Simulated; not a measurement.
# Sc2PN: the cell at several levels of theory, part 2 of 2

The system is Sc2PN as one 4-atom ordering (P4/mmm) on the rocksalt lattice, a generated structure that needn't be the ground state.

Plane waves.

### 3 Relaxing with r2SCAN

It starts from the cell of step 2.

Contents of input.yaml:

```yaml
crystal:
  lattice:
    - [3.4959715108, 0.0, 0.0]
    - [0.0, 3.4959715108, 0.0]
    - [0.0, 0.0, 5.0005680223]
  atoms:
    - { symbol: "N", position: [0.0, 0.0, 0.0] }
    - { symbol: Sc, position: [0.0, 0.0, 0.5] }
    - { symbol: P, position: [0.5, 0.5, 0.5] }
    - { symbol: Sc, position: [0.5, 0.5, 0.0] }
kpoints:
  mp_grid: { grid: [6, 6, 6] }
hamiltonian:
  xc: r2scan
scf:
  occupations: { method: fermi_dirac, width: 0.02 }
relax:
  f_tol: 0.005
  cell: {}
```

Started as:

```sh
$ dft run input.yaml --threads 2 --pin off --max-ram 2211MiB --backend cpu --events-out ev --progress --plain --runs-dir out
```

Log (excerpt; [...] marks lines left out):

```text
Warning: RAYON_NUM_THREADS=2 ignored (pool sized by the plan → 2); use --threads N
[...]
Pseudopotentials: kind: paw
Pseudopotential: N, paw, valence charge 5, recommended cutoff 500 eV (meta_gga), N.paw
Pseudopotential: Sc, paw, valence charge 11, recommended cutoff 500 eV (meta_gga), Sc.paw
Pseudopotential: P, paw, valence charge 5, recommended cutoff 500 eV (meta_gga), P.paw
Functional definition: r2SCAN
[...]
Crystal: 4 atoms, lattice volume = 61.116 Å³
Basis set: ecut = 500 eV, 1539 PW (Γ), exchange–correlation on 108×108×160 points (64 copies of the dense FFT grid, shifted against one another)
Bands: 20, of which v1, the nominal top of the filled ones, is band 16 counted from 1 (15 counted from 0)
Symmetry: 16 space group operations
Space group: P4/mmm (ITA 123), of the structure as read, at distance tolerance 3.9e-5 Å
k-points: 40 of 216
[...]
  atom   2  Sc     0.00000000     0.00000000     0.00000000
  atom   3  P      0.00000000     0.00000000     0.00000000
  atom   4  Sc    -0.00000000     0.00000000     0.00000000
[...]
--- Stress (GPa, compression-positive) ---
        0.039548       0.000000       0.000000
        0.000000       0.039548       0.000000
        0.000000       0.000000      -0.019697
  P = ⅓ Tr σ = 0.0198 GPa (0.198 kbar)
--- Relaxed structure (3 steps of the walk, 3 accepted, 1 SCFs on fresh bases) ---
  F+E_penalty+E_count = -5431.20832929 eV   max|allowed force component| = 2.391e-30 eV/Å   (the final SCF, on the basis selected at the relaxed cell)
  cell:  # Å, volume = 60.9396 Å³
    - [3.495156080923269, 2.1366498031870363e-35, 0.0]
    - [2.1366498031870363e-35, 3.495156080923269, 0.0]
    - [0.0, 0.0, 4.988460167091688]
  atoms:
    - { symbol: N, position: [2.8916858692473506e-37, 5.0436381440360766e-39, 0.0] }
    - { symbol: Sc, position: [1.0087276288072153e-37, -8.406063573393462e-39, 0.5] }
    - { symbol: P, position: [0.5, 0.5, 0.5] }
    - { symbol: Sc, position: [0.5, 0.5, 0.0] }
```

It took 9.7 s on 2 threads of Intel Xeon 6975P-C (Granite Rapids), shared host; peak memory 0.54 GiB.

Step by step:

| step | energy change (meV/atom) | largest force (eV/Å) | pressure (GPa) | volume (Å³/atom) |
| --- | --- | --- | --- | --- |
| 1 | 0.0 | 0.0000 | -0.36 | 15.279 |
| 2 | -0.1 | 0.0000 | 0.09 | 15.226 |
| 3 | -0.1 | 0.0000 | 0.02 | 15.235 |
| 4 | -0.1 | 0.0000 | 0.02 | 15.235 |

The table lists every geometry solved, with passes on a fresh basis, whose energies don't compare exactly with the rows above.

|  | before | after | change |
| --- | --- | --- | --- |
| a (Å) | 3.496 | 3.495 | -0.02 % |
| c (Å) | 5.001 | 4.988 | -0.24 % |
| volume (Å³/atom) | 15.279 | 15.235 | -0.29 % |
| shortest distance (Å) | 2.472 | 2.471 | -0.02 % |
| space group | P4/mmm | P4/mmm | same |

### 4 The cells side by side

This closing draws on all 2 parts.

```
 level  a (Å)  c (Å)  volume (Å³/atom)  space group  SCF geometries
   PBE  3.496  5.001            15.279       P4/mmm               8
r2SCAN  3.495  4.988            15.235       P4/mmm               4
```

What this shows: The first relaxation changed the volume by -17.9 % from the start. r2SCAN gives the smallest cell and PBE the largest; they differ by 0.3 % in volume, a mean of 0.1 % in length. The meshes differ: PBE 6×6×4, r2SCAN 6×6×6.
